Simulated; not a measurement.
# CH6BNO: molecular dynamics

Aim: follow the molecule's vibrations and see whether its bonds hold. The start is relaxed first. Runs: 40 steps of 2.5 fs under a Langevin thermostat at 1500 K; 150 steps of 1 fs under a Nosé-Hoover thermostat at 2000 K. SMILES of the start: CB(N)O.

All numbers below are computed with an electronic-structure code (RKS PBE0/6-31G*).

**1. Starting point**

Bond lengths: B1–O2 1.410 Å, O2–H3 1.010 Å, B1–C4 1.600 Å, C4–H5 1.110 Å, C4–H6 1.110 Å, C4–H7 1.110 Å, B1–N8 1.550 Å, N8–H9 1.060 Å, N8–H10 1.060 Å. Angles: B1–O2–H3 109.5°, O2–B1–C4 120.0°, O2–B1–N8 120.0°, C4–B1–N8 120.0°, B1–C4–H5 109.5°, B1–C4–H6 109.5°, B1–C4–H7 109.5°, H5–C4–H6 109.4°, H5–C4–H7 109.4°, H6–C4–H7 109.4°, B1–N8–H9 120.0°, B1–N8–H10 120.0°, H9–N8–H10 120.0°.

As a file:

```xyz
10

B     0.0000    0.0000    0.0000
O     0.0000    0.0000    1.4100
H    -0.9095   -0.2814    1.7471
C     1.3856    0.0000   -0.8000
H     1.7152   -1.0462   -0.9702
H     1.2491    0.5080   -1.7774
H     2.1552    0.5381   -0.2082
N    -1.3423    0.0000   -0.7750
H    -2.0112   -0.8164   -0.6764
H    -1.5914    0.8164   -1.4036
```

**2. Preparing the start**

Contents of input.yaml:

```yaml
crystal:
  periodic: [false, false, false]
  atoms:
    - { symbol: B, position_ang: [0.0, 0.0, 0.0] }
    - { symbol: O, position_ang: [0.0, 0.0, 1.41] }
    - { symbol: H, position_ang: [-0.9095, -0.2814, 1.7471] }
    - { symbol: C, position_ang: [1.3856, 0.0, -0.8] }
    - { symbol: H, position_ang: [1.7152, -1.0462, -0.9702] }
    - { symbol: H, position_ang: [1.2491, 0.508, -1.7774] }
    - { symbol: H, position_ang: [2.1552, 0.5381, -0.2082] }
    - { symbol: "N", position_ang: [-1.3423, 0.0, -0.775] }
    - { symbol: H, position_ang: [-2.0112, -0.8164, -0.6764] }
    - { symbol: H, position_ang: [-1.5914, 0.8164, -1.4036] }
basis:
  gaussian: { orbitals: "6-31G*" }
hamiltonian:
  xc: pbe0
relax:
  f_tol: 0.02
  max_steps: 40
```

Launch:

```console
$ dft run input.yaml --threads 1 --pin off --max-ram 2048MiB --backend cpu --events-out ev --progress --plain --runs-dir out
```

Output (excerpt; [...] marks lines left out):

```text
Warning: RAYON_NUM_THREADS=1 ignored (pool sized by the plan → 1); use --threads N
[...]
Functional definition: PBE0
[...]
831 factors; integrals over basis functions are off by at most 4.1e-4 eV
[...]
mean field -5343.38494470 eV, -196.3657748412 hartree, gradient 2.8e-5 eV, S^2 0.000000; 0 other end points of the search recorded, 0 dependent functions left out
[...]
reference -5343.38496171 eV, -196.3657754664 hartree; 16, 16 occupied and 56, 56 virtual orbitals, 831 factors
relax step   1: F+E_penalty+E_count = -5343.38494470 eV  Δ(F+E_penalty+E_count) = +0.000e0 eV  max|allowed force component| = 2.086e0 eV/Å  Δτ_max = 0.0000 Å  (23 SCF iters, accepted)
[...]
relax step   4: F+E_penalty+E_count = -5344.36775110 eV  Δ(F+E_penalty+E_count) = -1.709e-1 eV  max|allowed force component| = 1.096e0 eV/Å  Δτ_max = 0.1998 Å  (26 SCF iters, accepted)
[...]
relax step   7: F+E_penalty+E_count = -5344.48182963 eV  Δ(F+E_penalty+E_count) = +1.254e-2 eV  max|allowed force component| = 4.352e-1 eV/Å  Δτ_max = 0.0561 Å  (24 SCF iters, rejected (line search))
[...]
relax step  10: F+E_penalty+E_count = -5344.49720768 eV  Δ(F+E_penalty+E_count) = -1.844e-4 eV  max|allowed force component| = 2.855e-2 eV/Å  Δτ_max = 0.0140 Å  (24 SCF iters, accepted)
[...]
relax step  12: F+E_penalty+E_count = -5344.49775714 eV  Δ(F+E_penalty+E_count) = -1.608e-4 eV  max|allowed force component| = 4.512e-2 eV/Å  Δτ_max = 0.0101 Å  (24 SCF iters, accepted)
[...]
relax step  13: F+E_penalty+E_count = -5344.49791096 eV  Δ(F+E_penalty+E_count) = -1.538e-4 eV  max|allowed force component| = 1.349e-2 eV/Å  Δτ_max = 0.0112 Å  (23 SCF iters, accepted)
831 factors; integrals over basis functions are off by at most 4.0e-4 eV
[...]
mean field -5344.49791096 eV, -196.4066755971 hartree, gradient 6.6e-5 eV, S^2 0.000000; 1 other end points of the search recorded, 0 dependent functions left out
[...]
reference -5344.49792745 eV, -196.4066762030 hartree; 16, 16 occupied and 56, 56 virtual orbitals, 831 factors
Total energy: -5344.49792745 eV, -196.4066762030 hartree
Atom 0 at    -0.054046    -0.096989    -0.041517 Å, force     0.013487     0.000847    -0.005389 eV/Å
Atom 1 at     0.003347    -0.419697     1.297602 Å, force     0.003019    -0.001320     0.002126 eV/Å
Atom 2 at    -0.870412    -0.510073     1.694873 Å, force    -0.005021    -0.000496     0.000518 eV/Å
Atom 3 at     1.323641     0.069688    -0.795992 Å, force    -0.010955    -0.000993     0.007160 eV/Å
Atom 4 at     1.884748    -0.872568    -0.776419 Å, force     0.002354    -0.000352    -0.000013 eV/Å
Atom 5 at     1.220882     0.376083    -1.842486 Å, force     0.000435    -0.000316    -0.002968 eV/Å
Atom 6 at     1.951401     0.810897    -0.287405 Å, force     0.001682     0.001362    -0.001443 eV/Å
Atom 7 at    -1.286093     0.074413    -0.715369 Å, force    -0.003091    -0.000037     0.001864 eV/Å
Atom 8 at    -2.197284    -0.023135    -0.293229 Å, force    -0.001330     0.000779    -0.001276 eV/Å
Atom 9 at    -1.325484     0.309882    -1.693760 Å, force    -0.000579     0.000525    -0.000579 eV/Å
Dipole moment:    -0.534281     0.034098    -0.139357 e Å
```

Run time: 36 s. Hardware: 1 thread of Arm Neoverse V2, shared host; peak memory 0.16 GiB.

The steps of the relaxation:

| step | energy from step 1 (eV) | largest force component (eV/Å) |
| --- | --- | --- |
| 1 | 0.0000 | 2.0861 |
| 2 | -0.5254 | 2.4747 |
| 3 | -0.8119 | 1.8161 |
| 4 | -0.9828 | 1.0957 |
| 5 | -1.0833 | 0.3523 |
| 6 | -1.1094 | 0.1381 |
| 7x | -1.0969 | 0.4352 |
| 8 | -1.1113 | 0.0296 |
| 9 | -1.1121 | 0.0398 |
| 10 | -1.1123 | 0.0286 |
| 11 | -1.1127 | 0.0509 |
| 12 | -1.1128 | 0.0451 |
| 13 | -1.1130 | 0.0135 |

Step 1 is the start. 1 step was tried and not accepted (marked x).

After: Bond lengths: B1–O2 1.379 Å, O2–H3 0.964 Å, B1–C4 1.580 Å, C4–H5 1.097 Å, C4–H6 1.095 Å, C4–H7 1.096 Å, B1–N8 1.415 Å, N8–H9 1.009 Å, N8–H10 1.007 Å. Angles: B1–O2–H3 112.6°, O2–B1–C4 116.9°, O2–B1–N8 121.8°, C4–B1–N8 121.3°, B1–C4–H5 110.3°, B1–C4–H6 113.8°, B1–C4–H7 110.4°, H5–C4–H6 107.8°, H5–C4–H7 106.2°, H6–C4–H7 107.9°, B1–N8–H9 125.1°, B1–N8–H10 121.7°, H9–N8–H10 113.2°.

**3. Run 1**

40 steps of 2.5 fs under a Langevin thermostat at 1500 K, from the relaxed start.

Contents of input.yaml:

```yaml
crystal:
  periodic: [false, false, false]
  atoms:
    - { symbol: B, position_ang: [-0.054046, -0.096989, -0.041517] }
    - { symbol: O, position_ang: [0.003347, -0.419697, 1.297602] }
    - { symbol: H, position_ang: [-0.870412, -0.510073, 1.694873] }
    - { symbol: C, position_ang: [1.323641, 0.069688, -0.795992] }
    - { symbol: H, position_ang: [1.884748, -0.872568, -0.776419] }
    - { symbol: H, position_ang: [1.220882, 0.376083, -1.842486] }
    - { symbol: H, position_ang: [1.951401, 0.810897, -0.287405] }
    - { symbol: "N", position_ang: [-1.286093, 0.074413, -0.715369] }
    - { symbol: H, position_ang: [-2.197284, -0.023135, -0.293229] }
    - { symbol: H, position_ang: [-1.325484, 0.309882, -1.69376] }
basis:
  gaussian: { orbitals: "6-31G*" }
hamiltonian:
  xc: pbe0
md:
  timestep: 2.5
  n_steps: 40
  ensemble: nvt_langevin
  temperature: 1500.0
  initial_velocities: maxwell_boltzmann
  seed: 36613
  friction: 0.05
```

Launch:

```console
$ dft run input.yaml --threads 1 --pin off --max-ram 2048MiB --backend cpu --events-out ev --progress --plain --runs-dir out
```

Output (excerpt; [...] marks lines left out):

```text
Warning: RAYON_NUM_THREADS=1 ignored (pool sized by the plan → 1); use --threads N
[...]
[... 1 set-up line as earlier in the session ...]
[...]
830 factors; integrals over basis functions are off by at most 3.8e-4 eV
[...]
mean field -5344.49791308 eV, -196.4066756749 hartree, gradient 2.1e-5 eV, S^2 0.000000; 0 other end points of the search recorded, 0 dependent functions left out
[...]
reference -5344.49792950 eV, -196.4066762783 hartree; 16, 16 occupied and 56, 56 virtual orbitals, 830 factors
md step     0: t =     0.00 fs  T =  1350.0 K  F+E_penalty+E_count = -5344.49791308 eV  E_kin = 1.745010 eV  (23 SCF iters)
[...]
md step    10: t =    25.00 fs  T =  1752.0 K  F+E_penalty+E_count = -5335.67084603 eV  E_kin = 2.264656 eV  (37 SCF iters)
[...]
md step    20: t =    50.00 fs  T =  5148.7 K  F+E_penalty+E_count = -5333.16746145 eV  E_kin = 6.655254 eV  (44 SCF iters)
[...]
Total energy: -5324.94658759 eV, -195.6881777155 hartree
Atom 0 at     0.572232     0.481243    -0.078470 Å, force    -0.603159    -0.939730     0.305171 eV/Å
Atom 1 at     0.137390     0.270745     1.328081 Å, force     0.266762     0.713970    -3.916506 eV/Å
Atom 2 at    43.029966    13.201548  -112.114838 Å, force    -0.000010     0.000011     0.000034 eV/Å
Atom 3 at     1.611208    -0.047425    -1.282210 Å, force    -2.043418    -4.163129     4.996836 eV/Å
Atom 4 at     1.778741     0.280706    -2.208030 Å, force     0.009016     2.852219    -3.766504 eV/Å
Atom 5 at     2.626488    -0.403711    -0.977158 Å, force    -0.863206     0.215750     0.466452 eV/Å
Atom 6 at     1.002123    -1.051248    -1.571322 Å, force     1.252796     1.789295     0.948541 eV/Å
Atom 7 at    -0.833242     0.625860     0.225799 Å, force     1.358298    -0.222348     1.312742 eV/Å
Atom 8 at   -49.438961   -15.652117   117.119444 Å, force     0.000016     0.000011    -0.000020 eV/Å
Atom 9 at    -2.893180     2.280073     1.427134 Å, force     0.622904    -0.246048    -0.346747 eV/Å
Dipole moment:     0.585094    -0.109361    -0.470105 e Å
```

It took 1.7 min on 1 thread of Arm Neoverse V2, shared host; peak memory 0.13 GiB.

**4. The trajectory**

The trajectory, every 2 steps (energies from step 0):

```csv
time (fs),T (K),potential energy change (meV/atom)
0.0,1350,0.0
5.0,5650,454.4
10.0,2384,742.8
15.0,1681,819.6
20.0,1699,872.0
25.0,1752,882.7
30.0,1352,945.2
35.0,1357,939.9
40.0,1567,1012.5
45.0,1641,948.3
50.0,5149,1133.0
55.0,1876,1495.5
60.0,1563,1394.7
65.0,3000,1186.9
70.0,1377979,3996.0
75.0,3113425,1451.3
80.0,1902366,1572.1
85.0,1151507,1937.7
90.0,697410,2018.3
95.0,435227,1977.1
100.0,267034,1955.1
```

time (fs), T (K) and a bar:
```
      0.0       1350 
      5.0       5650 
      7.5       3059 
     12.5       2176 
     17.5       1424 
     22.5       1081 
     25.0       1752 
     30.0       1352 
     35.0       1357 
     40.0       1567 
     42.5       1525 
     47.5       3029 
     52.5       3406 
     57.5       1587 
     60.0       1563 
     65.0       3000 
     70.0    1377979 #############
     75.0    3113425 ##############################
     77.5    2435462 #######################
     82.5    1485453 ##############
     87.5     894025 #########
     92.5     545520 #####
     95.0     435227 ####
    100.0     267034 ###
```

Bonds that form or break, judged by distance (formed within 1.15 times the sum of covalent radii and held on average over 10 fs, broken when stretched by half; pairs already stretched at the start don't count as bonds):

```csv
time (fs),bond,event
5.0,O2–H3,breaks
50.0,N8–H9,breaks
82.5,O2–N8,forms
82.5,N8–H10,breaks
```

Reading of run 1. The run blows up, reaching 3998286 K, so it describes no real motion.

**5. Run 2**

150 steps of 1 fs under a Nosé-Hoover thermostat at 2000 K, from the relaxed start.

Edit input.yaml of step 3 so:

```diff
@@ -18,8 +18,8 @@
 md:
-  timestep: 2.5
-  n_steps: 40
-  ensemble: nvt_langevin
-  temperature: 1500.0
+  timestep: 1.0
+  n_steps: 150
+  ensemble: nvt_nose_hoover
+  temperature: 2000.0
   initial_velocities: maxwell_boltzmann
-  seed: 36613
-  friction: 0.05
+  seed: 613611
+  nose_hoover: { tau: 50.0, chain_length: 1 }
```

Launch:

```console
$ dft run input.yaml --threads 1 --pin off --max-ram 2048MiB --backend cpu --events-out ev --progress --plain --runs-dir out
```

Output (excerpt; [...] marks lines left out):

```text
Warning: RAYON_NUM_THREADS=1 ignored (pool sized by the plan → 1); use --threads N
[...]
[... 1 set-up line as earlier in the session ...]
[...]
830 factors; integrals over basis functions are off by at most 3.8e-4 eV
[...]
mean field -5344.49791308 eV, -196.4066756749 hartree, gradient 2.1e-5 eV, S^2 0.000000; 0 other end points of the search recorded, 0 dependent functions left out
[...]
reference -5344.49792950 eV, -196.4066762783 hartree; 16, 16 occupied and 56, 56 virtual orbitals, 830 factors
md step     0: t =     0.00 fs  T =  2000.0 K  F+E_penalty+E_count = -5344.49791308 eV  E_kin = 2.068160 eV  conserved = -5342.42975310 eV  (23 SCF iters)
[...]
md step    18: t =    18.00 fs  T =   610.0 K  F+E_penalty+E_count = -5342.97244436 eV  E_kin = 0.630828 eV  conserved = -5342.39574700 eV  (24 SCF iters)
[...]
md step    36: t =    36.00 fs  T =  1420.6 K  F+E_penalty+E_count = -5343.63458133 eV  E_kin = 1.469026 eV  conserved = -5342.41237905 eV  (24 SCF iters)
[...]
md step    54: t =    54.00 fs  T =  1407.4 K  F+E_penalty+E_count = -5343.19798489 eV  E_kin = 1.455326 eV  conserved = -5342.40349626 eV  (24 SCF iters)
[...]
md step    72: t =    72.00 fs  T =  1456.6 K  F+E_penalty+E_count = -5342.74565450 eV  E_kin = 1.506194 eV  conserved = -5342.39160440 eV  (24 SCF iters)
md step    73: t =    73.00 fs  T =  1358.5 K  F+E_penalty+E_count = -5342.59252672 eV  E_kin = 1.404766 eV  conserved = -5342.37192369 eV  (24 SCF iters)
md step    74: t =    74.00 fs  T =  1519.7 K  F+E_penalty+E_count = -5342.73226414 eV  E_kin = 1.571492 eV  conserved = -5342.37802725 eV  (24 SCF iters)
```

[end of part 1 of 2]
